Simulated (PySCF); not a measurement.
# From one method to the next for HgBr, part 2 of 2

PySCF 2.14.0; each run moves one setting of the base script, with the edits that it forces.

### Step 6. B3lyp (UKS)

Variant 4 changes functional: none (Hartree–Fock) → b3lyp; SCF type: UHF → UKS; step after the SCF: mp2 → analyze.

input.py reads:

```python
from pyscf import gto, dft

mol = gto.M(
    atom='Hg 0 0 0; Br 0 0 2.432',
    basis='crenbl',
    ecp={'Hg': 'crenbl', 'Br': 'crenbl'},
    charge=0,
    spin=1,
    symmetry=True,
    verbose=4,
)
mf = dft.UKS(mol, xc='b3lyp')
mf.kernel()
mf.mulliken_pop()
mf.dip_moment()
print('orbital energies (hartree):', [e[max(0, n-3):n+3].round(4) for e, n in zip(mf.mo_energy, mol.nelec)])
```

On the command line:

```
$ OMP_NUM_THREADS=1 python input.py
```

Log:

```text
[lines on the frontier levels of each cycle are left out]
[... 47 set-up lines left out, the same as in an earlier log ...]
XC functionals = b3lyp
    P. J. Stephens, F. J. Devlin, C. F. Chabalowski, and M. J. Frisch.,  J. Phys. Chem. 98, 11623 (1994)
[... 13 set-up lines left out, the same as in an earlier log ...]
init E= -255.735936560854

cycle= 1 E= -308.532835159118  delta_E= -52.8  |g|= 2.01  |ddm|= 46.1
cycle= 2 E= -304.514894095346  delta_E= 4.02  |g|= 3.77  |ddm|= 32.6
cycle= 3 E= -309.609840298161  delta_E= -5.09  |g|= 0.253  |ddm|= 15.8
cycle= 4 E= -309.636667492323  delta_E= -0.0268  |g|= 0.111  |ddm|=    4
cycle= 5 E= -309.64270982518  delta_E= -0.00604  |g|= 0.0319  |ddm|= 0.944
cycle= 6 E= -309.643450849851  delta_E= -0.000741  |g|= 0.0101  |ddm|= 0.313
cycle= 7 E= -309.643508193865  delta_E= -5.73e-05  |g|= 0.00119  |ddm|= 0.0393
cycle= 8 E= -309.643510391292  delta_E= -2.2e-06  |g|= 0.000293  |ddm|= 0.0205
cycle= 9 E= -309.643510506402  delta_E= -1.15e-07  |g|= 7.45e-05  |ddm|= 0.00408
cycle= 10 E= -309.643510510559  delta_E= -4.16e-09  |g|= 2.49e-05  |ddm|= 0.000648
cycle= 11 E= -309.643510510731  delta_E= -1.72e-10  |g|= 2.12e-05  |ddm|= 0.000252
Extra cycle  E= -309.643510510737  delta_E= -5.91e-12  |g|= 2.09e-05  |ddm|= 2.66e-05
converged SCF energy = -309.643510510737  <S^2> = 0.75312897  2S+1 = 2.0031265
 ** Mulliken pop       alpha | beta **
pop of  0 Hg 5s       -3.02376 | -2.89670
pop of  0 Hg 6s        3.72921 | 3.58170
pop of  0 Hg 7s        0.30268 | 0.32622
pop of  0 Hg 8s        0.58340 | 0.35872
pop of  0 Hg 9s        0.40453 | 0.14883
pop of  0 Hg 5px      -0.32885 | -0.32835
pop of  0 Hg 5py      -0.32885 | -0.32835
pop of  0 Hg 5pz      -0.33534 | -0.33031
pop of  0 Hg 6px       0.58458 | 0.58321
pop of  0 Hg 6py       0.58458 | 0.58321
pop of  0 Hg 6pz       0.59497 | 0.58655
pop of  0 Hg 7px       0.60924 | 0.61090
pop of  0 Hg 7py       0.60924 | 0.61090
pop of  0 Hg 7pz       0.61114 | 0.61130
pop of  0 Hg 8px       0.13308 | 0.13239
pop of  0 Hg 8py       0.13308 | 0.13239
pop of  0 Hg 8pz       0.13841 | 0.13563
pop of  0 Hg 9px       0.02520 | 0.02421
pop of  0 Hg 9py       0.02520 | 0.02421
pop of  0 Hg 9pz       0.13995 | 0.03711
pop of  0 Hg 5dxy      0.42734 | 0.42918
pop of  0 Hg 5dyz      0.42741 | 0.43209
pop of  0 Hg 5dz^2     0.42671 | 0.40949
pop of  0 Hg 5dxz      0.42741 | 0.43209
pop of  0 Hg 5dx2-y2    0.42734 | 0.42918
pop of  0 Hg 6dxy      0.43050 | 0.43173
pop of  0 Hg 6dyz      0.42823 | 0.42875
pop of  0 Hg 6dz^2     0.42385 | 0.41139
pop of  0 Hg 6dxz      0.42823 | 0.42875
pop of  0 Hg 6dx2-y2    0.43050 | 0.43173
pop of  0 Hg 7dxy      0.13377 | 0.13066
pop of  0 Hg 7dyz      0.14115 | 0.13654
pop of  0 Hg 7dz^2     0.15132 | 0.14870
pop of  0 Hg 7dxz      0.14115 | 0.13654
pop of  0 Hg 7dx2-y2    0.13377 | 0.13066
pop of  0 Hg 8dxy      0.00840 | 0.00844
pop of  0 Hg 8dyz      0.01062 | 0.01160
pop of  0 Hg 8dz^2    -0.00017 | 0.00336
pop of  0 Hg 8dxz      0.01062 | 0.01160
pop of  0 Hg 8dx2-y2    0.00840 | 0.00844
pop of  1 Br 4s       -0.23191 | -0.23005
pop of  1 Br 5s        0.66415 | 0.65675
pop of  1 Br 6s        0.54594 | 0.56138
pop of  1 Br 4px      -0.01598 | -0.01580
pop of  1 Br 4py      -0.01598 | -0.01580
pop of  1 Br 4pz      -0.01575 | -0.00781
pop of  1 Br 5px       0.49027 | 0.48533
pop of  1 Br 5py       0.49027 | 0.48533
pop of  1 Br 5pz       0.48327 | 0.25698
pop of  1 Br 6px       0.49521 | 0.49929
pop of  1 Br 6py       0.49521 | 0.49929
pop of  1 Br 6pz       0.40854 | 0.23186
pop of  1 Br 3dxy      0.01603 | 0.01603
pop of  1 Br 3dyz      0.01599 | 0.01601
pop of  1 Br 3dz^2     0.01596 | 0.01599
pop of  1 Br 3dxz      0.01599 | 0.01601
pop of  1 Br 3dx2-y2    0.01603 | 0.01603
pop of  1 Br 4dxy      0.19350 | 0.19355
pop of  1 Br 4dyz      0.19311 | 0.19331
pop of  1 Br 4dz^2     0.19271 | 0.19298
pop of  1 Br 4dxz      0.19311 | 0.19331
pop of  1 Br 4dx2-y2    0.19350 | 0.19355
pop of  1 Br 5dxy      0.49818 | 0.49830
pop of  1 Br 5dyz      0.49742 | 0.49800
pop of  1 Br 5dz^2     0.49679 | 0.49755
pop of  1 Br 5dxz      0.49742 | 0.49800
pop of  1 Br 5dx2-y2    0.49818 | 0.49830
pop of  1 Br 6dxy      0.29229 | 0.29211
pop of  1 Br 6dyz      0.29333 | 0.29251
pop of  1 Br 6dz^2     0.29340 | 0.29239
pop of  1 Br 6dxz      0.29333 | 0.29251
pop of  1 Br 6dx2-y2    0.29229 | 0.29211
In total            19.00000 | 18.00000
 ** Mulliken atomic charges   ( Nelec_alpha | Nelec_beta ) **
charge of  0Hg =      0.19708  (    10.20825      9.59467 )
charge of  1Br =     -0.19708  (     8.79175      8.40533 )
Dipole moment(X, Y, Z, Debye):  0.00000,  0.00000, -2.40599
orbital energies (hartree): [array([-0.2858, -0.2858, -0.2399,  0.0164,  0.0164,  0.076 ]), array([-0.3486, -0.2796, -0.2796, -0.1623,  0.0296,  0.0296])]
```

Run time: 5.6 s. Hardware: 1 thread of Arm Neoverse V2, shared host.

Result: E(SCF) = -309.643511 Eh, 11 cycles, ⟨S²⟩ = 0.753, μ = 2.41 D.

### Step 7. Lda,vwn (UKS)

Variant 5 changes functional: none (Hartree–Fock) → lda,vwn; SCF type: UHF → UKS; step after the SCF: mp2 → analyze.

input.py reads:

```python
from pyscf import gto, dft

mol = gto.M(
    atom='Hg 0 0 0; Br 0 0 2.432',
    basis='crenbl',
    ecp={'Hg': 'crenbl', 'Br': 'crenbl'},
    charge=0,
    spin=1,
    symmetry=True,
    verbose=4,
)
mf = dft.UKS(mol, xc='lda,vwn')
mf.kernel()
mf.mulliken_pop()
mf.dip_moment()
print('orbital energies (hartree):', [e[max(0, n-3):n+3].round(4) for e, n in zip(mf.mo_energy, mol.nelec)])
```

On the command line:

```
$ OMP_NUM_THREADS=1 python input.py
```

Log:

```text
[lines on the frontier levels of each cycle are left out]
[... 47 set-up lines left out, the same as in an earlier log ...]
XC functionals = lda,vwn
    P. A. M. Dirac.,  Math. Proc. Cambridge Philos. Soc. 26, 376 (1930)
    F. Bloch.,  Z. Phys. 57, 545 (1929)
    S. H. Vosko, L. Wilk, and M. Nusair.,  Can. J. Phys. 58, 1200 (1980)
[... 13 set-up lines left out, the same as in an earlier log ...]
init E= -255.724250316496

cycle= 1 E= -307.920923380545  delta_E= -52.2  |g|= 2.31  |ddm|= 40.2
cycle= 2 E= -294.844854329673  delta_E= 13.1  |g|= 5.29  |ddm|= 42.1
cycle= 3 E= -309.443642216297  delta_E= -14.6  |g|= 0.328  |ddm|= 21.1
cycle= 4 E= -309.479703293091  delta_E= -0.0361  |g|= 0.219  |ddm|= 5.96
cycle= 5 E= -309.501532802453  delta_E= -0.0218  |g|= 0.0625  |ddm|= 2.24
cycle= 6 E= -309.503795606142  delta_E= -0.00226  |g|= 0.0305  |ddm|= 0.738
cycle= 7 E= -309.504438826299  delta_E= -0.000643  |g|= 0.00519  |ddm|= 0.271
cycle= 8 E= -309.504453350077  delta_E= -1.45e-05  |g|= 0.000461  |ddm|= 0.0459
cycle= 9 E= -309.504453546867  delta_E= -1.97e-07  |g|= 9.3e-05  |ddm|= 0.00614
cycle= 10 E= -309.504453552399  delta_E= -5.53e-09  |g|= 2.86e-05  |ddm|= 0.000538
cycle= 11 E= -309.504453552468  delta_E= -6.84e-11  |g|= 2.75e-05  |ddm|= 0.000121
Extra cycle  E= -309.504453552467  delta_E= 4.55e-13  |g|= 2.69e-05  |ddm|= 4.91e-05
converged SCF energy = -309.504453552467  <S^2> = 0.75102991  2S+1 = 2.0010296
 ** Mulliken pop       alpha | beta **
pop of  0 Hg 5s       -3.05683 | -2.93314
pop of  0 Hg 6s        3.77080 | 3.62759
pop of  0 Hg 7s        0.29436 | 0.31711
pop of  0 Hg 8s        0.61761 | 0.39129
pop of  0 Hg 9s        0.37888 | 0.14418
pop of  0 Hg 5px      -0.32813 | -0.32786
pop of  0 Hg 5py      -0.32813 | -0.32786
pop of  0 Hg 5pz      -0.33430 | -0.32866
pop of  0 Hg 6px       0.58385 | 0.58306
pop of  0 Hg 6py       0.58385 | 0.58306
pop of  0 Hg 6pz       0.59363 | 0.58421
pop of  0 Hg 7px       0.60938 | 0.61064
pop of  0 Hg 7py       0.60938 | 0.61064
pop of  0 Hg 7pz       0.61085 | 0.61040
pop of  0 Hg 8px       0.13369 | 0.13301
pop of  0 Hg 8py       0.13369 | 0.13301
pop of  0 Hg 8pz       0.14095 | 0.13713
pop of  0 Hg 9px       0.02810 | 0.02712
pop of  0 Hg 9py       0.02810 | 0.02712
pop of  0 Hg 9pz       0.13737 | 0.03449
pop of  0 Hg 5dxy      0.41842 | 0.42030
pop of  0 Hg 5dyz      0.41839 | 0.42250
pop of  0 Hg 5dz^2     0.41823 | 0.39846
pop of  0 Hg 5dxz      0.41839 | 0.42250
pop of  0 Hg 5dx2-y2    0.41842 | 0.42030
pop of  0 Hg 6dxy      0.43290 | 0.43433
pop of  0 Hg 6dyz      0.43007 | 0.43118
pop of  0 Hg 6dz^2     0.42668 | 0.41228
pop of  0 Hg 6dxz      0.43007 | 0.43118
pop of  0 Hg 6dx2-y2    0.43290 | 0.43433
pop of  0 Hg 7dxy      0.13919 | 0.13603
pop of  0 Hg 7dyz      0.14812 | 0.14344
pop of  0 Hg 7dz^2     0.15786 | 0.15460
pop of  0 Hg 7dxz      0.14812 | 0.14344
pop of  0 Hg 7dx2-y2    0.13919 | 0.13603
pop of  0 Hg 8dxy      0.00950 | 0.00935
pop of  0 Hg 8dyz      0.01127 | 0.01217
pop of  0 Hg 8dz^2     0.00045 | 0.00284
pop of  0 Hg 8dxz      0.01127 | 0.01217
pop of  0 Hg 8dx2-y2    0.00950 | 0.00935
pop of  1 Br 4s       -0.23623 | -0.23434
pop of  1 Br 5s        0.68154 | 0.67535
pop of  1 Br 6s        0.53230 | 0.54448
pop of  1 Br 4px      -0.01587 | -0.01571
pop of  1 Br 4py      -0.01587 | -0.01571
pop of  1 Br 4pz      -0.01560 | -0.00761
pop of  1 Br 5px       0.48441 | 0.48028
pop of  1 Br 5py       0.48441 | 0.48028
pop of  1 Br 5pz       0.47611 | 0.24971
pop of  1 Br 6px       0.49686 | 0.50034
pop of  1 Br 6py       0.49686 | 0.50034
pop of  1 Br 6pz       0.40643 | 0.22068
pop of  1 Br 3dxy      0.01611 | 0.01611
pop of  1 Br 3dyz      0.01607 | 0.01609
pop of  1 Br 3dz^2     0.01604 | 0.01607
pop of  1 Br 3dxz      0.01607 | 0.01609
pop of  1 Br 3dx2-y2    0.01611 | 0.01611
pop of  1 Br 4dxy      0.19304 | 0.19312
pop of  1 Br 4dyz      0.19266 | 0.19285
pop of  1 Br 4dz^2     0.19229 | 0.19253
pop of  1 Br 4dxz      0.19266 | 0.19285
pop of  1 Br 4dx2-y2    0.19304 | 0.19312
pop of  1 Br 5dxy      0.49750 | 0.49771
pop of  1 Br 5dyz      0.49675 | 0.49730
pop of  1 Br 5dz^2     0.49616 | 0.49684
pop of  1 Br 5dxz      0.49675 | 0.49730
pop of  1 Br 5dx2-y2    0.49750 | 0.49771
pop of  1 Br 6dxy      0.29334 | 0.29305
pop of  1 Br 6dyz      0.29437 | 0.29361
pop of  1 Br 6dz^2     0.29442 | 0.29350
pop of  1 Br 6dxz      0.29437 | 0.29361
pop of  1 Br 6dx2-y2    0.29334 | 0.29305
In total            19.00000 | 18.00000
 ** Mulliken atomic charges   ( Nelec_alpha | Nelec_beta ) **
charge of  0Hg =      0.15066  (    10.22604      9.62330 )
charge of  1Br =     -0.15066  (     8.77396      8.37670 )
Dipole moment(X, Y, Z, Debye):  0.00000,  0.00000, -2.05871
orbital energies (hartree): [array([-0.2573, -0.2573, -0.2195, -0.0148, -0.0148,  0.0468]), array([-0.333 , -0.2511, -0.2511, -0.196 , -0.0031, -0.0031])]
```

Run time: 3.1 s. Hardware: 1 thread of Arm Neoverse V2, shared host.

This run: E(SCF) = -309.504454 Eh, 11 cycles, ⟨S²⟩ = 0.751, μ = 2.06 D.

### Step 8. Side by side

The summary covers parts 1 to 2.

| run | E(SCF) (hartree) | from base (eV) | cycles | gap, α spin (eV) | SCF dipole (D) | after the SCF |
| --- | --- | --- | --- | --- | --- | --- |
| base | -305.778176 | 0 | 12 | 12.54 | 3.62 | MP2 correlation -13.150 eV |
| frozen orbitals 1 | -305.778176 | 0.0000 | 12 | 12.54 | 3.62 | MP2 correlation -12.607 eV, core frozen |
| ROHF | -305.774695 | +0.0947 | 11 | n/a | 3.83 | MP2 correlation -13.160 eV |
| tpss (UKS) | -309.780049 | not comparable | 11 | 5.80 | 2.39 | n/a |
| b3lyp (UKS) | -309.643511 | not comparable | 11 | 6.97 | 2.41 | n/a |
| lda,vwn (UKS) | -309.504454 | not comparable | 11 | 5.57 | 2.06 | n/a |

Wall time on 1 thread of Arm Neoverse V2, shared host, start-up included: base 1.7 s; frozen orbitals 1 1.6 s; ROHF 1.6 s; tpss (UKS) 8.7 s; b3lyp (UKS) 5.6 s; lda,vwn (UKS) 3.1 s.

What this shows: The α-spin gap between the frontier levels is 5.6 eV with lda,vwn (0 % exact exchange) and 7.0 eV with b3lyp (20 %): exact exchange opens it. A lower total energy from another functional means nothing by itself. The dearest run is “tpss (UKS)”, at 8.7 s against 1.7 s.
